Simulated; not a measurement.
# Cs2CoO6: one geometry, two states

Aim: solve Cs2CoO6 (a cell made from a known one by substitution) from each of its saved states, at one geometry and mesh, and see which is lowest and how they differ.

Program: an electronic-structure code. Level of theory: DFT, PBEsol, with U_eff = 5.61 eV on atom 9 d, plane waves, PAW. These are calculated values, not measurements.

## (1) The structure

Cell: a = 5.834 Å, b = 5.979 Å, c = 5.739 Å, α = 60.81°, β = 59.68°, γ = 61.55°. Nearest neighbours (Å) of the first eight atoms: Cs1: 9 O at 2.55 to 3.11; Cs2: 12 O at 2.81 to 3.09; O3: 1 Co at 1.54; O4: 1 Co at 1.55; O5: 1 Co at 1.61; O6: 1 Co at 1.82; O7: 1 Co at 1.80; O8: 1 Co at 1.69.

Its coordinates follow in the input file.

The states: A, O3 down, O4 up, O5 down, O6 down, O7 down, O8 down (collinear spin); B, O3 up, O4 up, O5 up, O6 up, O7 up, O8 up, Co9 up (collinear spin). Each run reads its own saved solution as saved_state.

## (2) State A: the run

File input.yaml:

```yaml
crystal:
  lattice:
    - [-0.030833, 4.141991, 4.10823]
    - [4.233424, -0.142937, 4.220333]
    - [4.047716, 4.068386, 0.042771]
  atoms:
    - { symbol: Cs, position: [0.259704, 0.179418, 0.268185] }
    - { symbol: Cs, position: [0.748322, 0.743783, 0.757358] }
    - { symbol: O, position: [0.834091, 0.178319, 0.175545] }
    - { symbol: O, position: [0.186376, 0.825618, 0.20881] }
    - { symbol: O, position: [0.187524, 0.815991, 0.784934] }
    - { symbol: O, position: [0.805543, 0.210572, 0.786735] }
    - { symbol: O, position: [0.200695, 0.216415, 0.784951] }
    - { symbol: O, position: [0.772463, 0.809135, 0.1967] }
    - { symbol: Co, position: [0.011709, 0.973844, 0.012979], spin: 3.0 }
kpoints:
  mp_grid: { grid: [4, 4, 4], shift: [0.5, 0.0, 0.5] }
magnetization:
  spin_polarized: true
scf:
  occupations: { method: cold, width: 0.0377 }
  lower_state_search: "off"
  max_iter: 200
hamiltonian:
  pseudopotentials: { kind: paw }
  xc: pbesol
  hubbard:
    projectors: all-electron-ortho-atomic
    sites: [{ l: d, u_eff: 5.61, site: 8 }]
    double_counting: amf
basis:
  ecutwfc: 420
  fft_grid_basis: typed
output:
  forces: true
  stress: true
  eigenvalues: true
  populations: true
  elf: true
  write_potential: true
  volumetric_format: npy
  dos:
    e_range: [-12, 8]
    de: 0.05
    projected: { site_lists: { Co: [Co], Cs: [Cs], O: [O] } }
checkpoint:
  read: saved_state
```

Log, cut to the lines that bear on the results:

```text
Warning: checkpoint.read: basis.xc_grid differs: saved 1, current 2 (points along each axis for each point of the dense box; where the key is left out runs that use forces, runs that use the stress, dielectric runs by a finite field, finite-displacement phonons, runs of [...]
Warning: RAYON_NUM_THREADS=2 ignored (pool sized by the plan → 2); use --threads N
Cs: projections on atomic orbitals take those of the free atom [Kr 4d10] 5s2 5p6 6s1, of charge +0.00 (hamiltonian.pseudopotentials.projection_atoms); the dataset's partial waves leave at most 8.5e-6 of an orbital's norm unspanned inside its sphere
O: projections on atomic orbitals take those of the free atom [He] 2s2 2p4, of charge +0.00 (hamiltonian.pseudopotentials.projection_atoms); the dataset's partial waves leave at most 1.9e-8 of an orbital's norm unspanned inside its sphere
Co: projections on atomic orbitals take those of the free atom [Ne] 3s2 3p6 3d7 4s2, of charge +0.00 (hamiltonian.pseudopotentials.projection_atoms); the dataset's partial waves leave at most 1.4e-6 of an orbital's norm unspanned inside its sphere
[...]
Pseudopotentials: kind: paw
Pseudopotential: Cs, paw, valence charge 9, recommended cutoff 420 eV (normal), Cs.paw
Pseudopotential: O, paw, valence charge 6, recommended cutoff 420 eV (normal), O.paw
Pseudopotential: Co, paw, valence charge 17, recommended cutoff 420 eV (normal), Co.paw
Functional definition: PBEsol
[...]
Crystal: 9 atoms, lattice volume = 143.670 Å³
[...]
Spin contamination: 1.4242 ħ² per cell (⟨S²⟩ above its minimum at these occupations)
[...]
Free energy (F): -19615.768944 eV
[...]
E sigma→0 (E₀):  -19615.768859 eV
Entropy (-TS):   -0.000254 eV (-0.028 meV/atom)
Fermi energy:    5.313411 eV
Step filling:    the computed levels leave a gap of 0.0000 eV = 0.0 smearing widths at the electron count; against every level under it full and every level over it empty, smearing changes F+E_penalty+E_count by -0.444 meV and its σ→0 estimate by -0.360 meV
[...]
DFT+U double counting: amf (around mean field; hamiltonian.hubbard.double_counting)
--- Forces (eV/Å), atoms counted from 1 ---
  atom   1  Cs     0.93662914    -0.52592005     1.52831671
  atom   2  Cs    -0.06188403    -0.22202361    -0.18305031
  atom   3  O     10.18645752    -2.79433110     0.87441247
  atom   4  O     -0.91304526     6.39239154    -0.28884851
  atom   5  O     -4.53520236    -0.57437915     0.10398415
  atom   6  O      0.50546498    -1.59000885     0.42552723
  atom   7  O      0.07743153    -0.71125731     1.15928098
  atom   8  O      0.12986757    -0.04633681    -2.19584695
[...]
--- Stress (GPa, compression-positive) ---
       31.541840      -0.567952       1.324812
       -0.567908      20.432013      -0.170959
        1.324809      -0.170903      12.789840
  P = ⅓ Tr σ = 21.5879 GPa (215.879 kbar)
--- Band table (eV; the first three rows and the last of 64) ---
[...]
Occupation matrices written to <dir>
--- Löwdin populations: 9 sites ---
  site symbol       q [e]    m [muB]
     0     Cs      8.0246    -0.0395
     1     Cs      8.0667    -0.0293
     2      O      6.4500    -0.7692
     3      O      6.4634     0.6724
     4      O      6.5385    -0.5147
     5      O      6.4885    -1.0585
     6      O      6.4965    -0.9106
     7      O      6.5310    -0.6846
     8     Co     15.5811     0.2957
  spilling = 0.005065 (of n_electrons = 71.000000)
```

Wall time 65 s (2 threads of an x86-64 CPU, shared host); peak memory 0.72 GiB.

## (3) What state A looks like

States per cell by energy window, from dos.tsv and pdos.tsv (tetrahedra; eV from the Fermi level):

| from | to | total | up | down | Co d | Cs p | O p |
| --- | --- | --- | --- | --- | --- | --- | --- |
| -8.0 | -7.0 | 3.41 | 2.00 | 1.41 | 1.49 | 0.72 | 1.15 |
| -7.0 | -6.0 | 6.73 | 3.00 | 3.73 | 1.15 | 3.44 | 1.94 |
| -6.0 | -5.0 | 7.86 | 4.09 | 3.78 | 1.41 | 4.52 | 1.62 |
| -5.0 | -4.0 | 4.70 | 1.98 | 2.71 | 1.23 | 1.48 | 1.70 |
| -4.0 | -3.0 | 5.02 | 2.21 | 2.81 | 0.14 | 0.47 | 4.09 |
| -3.0 | -2.0 | 3.84 | 1.72 | 2.12 | 0.13 | 0.25 | 3.34 |
| -2.0 | -1.0 | 6.69 | 2.39 | 4.29 | 0.35 | 0.30 | 5.89 |
| -1.0 | 0.0 | 8.30 | 4.53 | 3.77 | 0.45 | 0.38 | 7.30 |
| 0.0 | 1.0 | 6.09 | 4.08 | 2.00 | 0.97 | 0.20 | 4.79 |
| 1.0 | 2.0 | 0.99 | 0.99 | 0.00 | 0.22 | 0.02 | 0.73 |
| 2.0 | 3.0 | 0.08 | 0.00 | 0.08 | 0.04 | 0.00 | 0.04 |
| 3.0 | 4.0 | 1.92 | 1.00 | 0.92 | 0.76 | 0.01 | 1.05 |
| 4.0 | 5.0 | 2.00 | 1.00 | 1.00 | 0.78 | 0.00 | 1.04 |

By element, from the tables in the log (a charge is positive for electrons lost): Löwdin charges also hold the electrons that the projection spills.

| element | atoms | Löwdin charge (e) | sphere moment, size (μB) |
| --- | --- | --- | --- |
| Cs | 2 | +0.93 to +0.98 | 0.04 |
| O | 6 | -0.54 to -0.45 | 0.38 to 0.89 |
| Co | 1 | +1.42 | 0.26 |

The Löwdin projection spills 0.5 % of the electrons and depends on the orbitals chosen; where it disagrees with Bader's partition, neither is an observable.

Occupation eigenvalues of the Hubbard shells:

| atom | shell | spin | eigenvalues |
| --- | --- | --- | --- |
| Co9 | d | up | 0.57 0.59 0.60 0.91 0.97 |
| Co9 | d | down | 0.54 0.55 0.57 0.69 0.99 |

The main site moments: O3 down, O4 up, O5 down, O6 down, O7 down, O8 down.

## (4) State B: the run

Changes to input.yaml since step 2:

```diff
@@ -14,3 +14,3 @@
     - { symbol: O, position: [0.772463, 0.809135, 0.1967] }
-    - { symbol: Co, position: [0.011709, 0.973844, 0.012979], spin: 3.0 }
+    - { symbol: Co, position: [0.011709, 0.973844, 0.012979] }
 kpoints:
@@ -28,3 +28,3 @@
     projectors: all-electron-ortho-atomic
-    sites: [{ l: d, u_eff: 5.61, site: 8 }]
+    sites: [{ species: Co, l: d, u_eff: 5.61 }]
     double_counting: amf
```

Log, cut to the lines that bear on the results:

```text
Warning: checkpoint.read: basis.xc_grid differs: saved 1, current 2 (points along each axis for each point of the dense box; where the key is left out runs that use forces, runs that use the stress, dielectric runs by a finite field, finite-displacement phonons, runs of [...]
Warning: RAYON_NUM_THREADS=2 ignored (pool sized by the plan → 2); use --threads N
Cs: projections on atomic orbitals take those of the free atom [Kr 4d10] 5s2 5p6 6s1, of charge +0.00 (hamiltonian.pseudopotentials.projection_atoms); the dataset's partial waves leave at most 8.5e-6 of an orbital's norm unspanned inside its sphere
O: projections on atomic orbitals take those of the free atom [He] 2s2 2p4, of charge +0.00 (hamiltonian.pseudopotentials.projection_atoms); the dataset's partial waves leave at most 1.9e-8 of an orbital's norm unspanned inside its sphere
[...]
  atom   1  Cs     0.97829224    -0.43280878     1.50016132
  atom   2  Cs    -0.07147605    -0.20957723    -0.22972983
  atom   3  O     10.78822102    -1.68499001     0.83413928
  atom   4  O     -0.75335694     6.88738293    -0.40871415
  atom   5  O     -5.63675484     0.05495930    -0.12858476
  atom   6  O      0.39399856    -1.18376716     0.22024354
  atom   7  O     -0.01767547    -0.47476728     1.11508015
  atom   8  O     -0.15742058     0.21344334    -2.09246865
[...]
--- Stress (GPa, compression-positive) ---
       35.423241       0.114456       1.749863
        0.114451      20.619699       0.213879
        1.749864       0.213878      13.161003
  P = ⅓ Tr σ = 23.0680 GPa (230.680 kbar)
--- Band table (eV; the first three rows and the last of 64) ---
[...]
Occupation matrices written to <dir>
--- Löwdin populations: 9 sites ---
  site symbol       q [e]    m [muB]
     0     Cs      8.0259     0.1261
     1     Cs      8.0847     0.0689
     2      O      6.4518     0.9850
     3      O      6.4764     0.8991
     4      O      6.5408     0.9422
     5      O      6.4767     1.1289
     6      O      6.4874     1.0536
     7      O      6.5099     0.9269
     8     Co     15.5945     0.8939
  spilling = 0.004958 (of n_electrons = 71.000000)
```

Wall time 55 s (2 threads of an x86-64 CPU, shared host); peak memory 0.72 GiB.

## (5) State B: levels and charges

Counts of states in windows (eV from the Fermi level; tetrahedra), total and projected:

| from | to | total | up | down | Co d | Cs p | O p |
| --- | --- | --- | --- | --- | --- | --- | --- |
| -8.0 | -7.0 | 2.23 | 1.98 | 0.26 | 0.99 | 0.43 | 0.79 |
| -7.0 | -6.0 | 6.76 | 3.00 | 3.77 | 0.90 | 3.86 | 1.84 |
| -6.0 | -5.0 | 8.05 | 4.08 | 3.98 | 1.58 | 4.34 | 1.81 |
| -5.0 | -4.0 | 5.38 | 2.38 | 3.00 | 1.45 | 1.44 | 2.18 |
| -4.0 | -3.0 | 3.60 | 2.55 | 1.05 | 0.09 | 0.44 | 2.82 |
| -3.0 | -2.0 | 6.13 | 3.19 | 2.94 | 0.16 | 0.31 | 5.46 |
| -2.0 | -1.0 | 5.50 | 5.33 | 0.17 | 0.32 | 0.33 | 4.75 |
| -1.0 | 0.0 | 8.20 | 3.49 | 4.70 | 0.60 | 0.33 | 7.07 |
| 0.0 | 1.0 | 4.62 | 0.00 | 4.62 | 0.42 | 0.15 | 3.95 |
| 1.0 | 2.0 | 2.51 | 0.00 | 2.51 | 0.68 | 0.06 | 1.72 |
| 2.0 | 3.0 | 0.00 | 0.00 | 0.00 | 0.00 | 0.00 | 0.00 |
| 3.0 | 4.0 | 2.00 | 1.00 | 1.00 | 0.83 | 0.01 | 1.04 |
| 4.0 | 5.0 | 2.00 | 1.00 | 1.00 | 0.81 | 0.00 | 1.00 |

Gathered by element (positive charge: electrons given up): Löwdin charges also hold the electrons that the projection spills.

| element | atoms | Löwdin charge (e) | sphere moment, size (μB) |
| --- | --- | --- | --- |
| Cs | 2 | +0.91 to +0.97 | 0.08 to 0.12 |
| O | 6 | -0.54 to -0.45 | 0.62 to 0.93 |
| Co | 1 | +1.41 | 0.98 |

The Löwdin projection spills 0.5 % of the electrons and depends on the orbitals chosen; where it disagrees with Bader's partition, neither is an observable.

Eigenvalues of the corrected shells' occupation matrices:

| atom | shell | spin | eigenvalues |
| --- | --- | --- | --- |
| Co9 | d | up | 0.48 0.51 0.99 0.99 0.99 |
| Co9 | d | down | 0.56 0.58 0.60 0.62 0.66 |

The main site moments: O3 up, O4 up, O5 up, O6 up, O7 up, O8 up, Co9 up.

## (6) The states side by side

| state | free energy (meV/atom) | largest site moment (μB) | size of the net moment (μB/cell) | gap (eV) | pressure (GPa) | largest force (eV/Å) | SCF cycles |
| --- | --- | --- | --- | --- | --- | --- | --- |
| A | 37.7 | 0.89 | 3.00 | half-metal | 21.6 | 10.60 | 19 |
| B | 0.0 | 0.98 | 7.00 | half-metal | 23.1 | 10.95 | 14 |

State B lies lowest, 37.7 meV per atom under state A. The atoms are far from rest (forces to 11.0 eV/Å), so order and character hold for this geometry alone. At the same volume their pressures differ by 1.5 GPa. Every run converged, so convergence alone does not show that a state is the lowest.

Limits of this run: the k mesh is coarse for a cell without a gap; atoms or cell far from equilibrium.
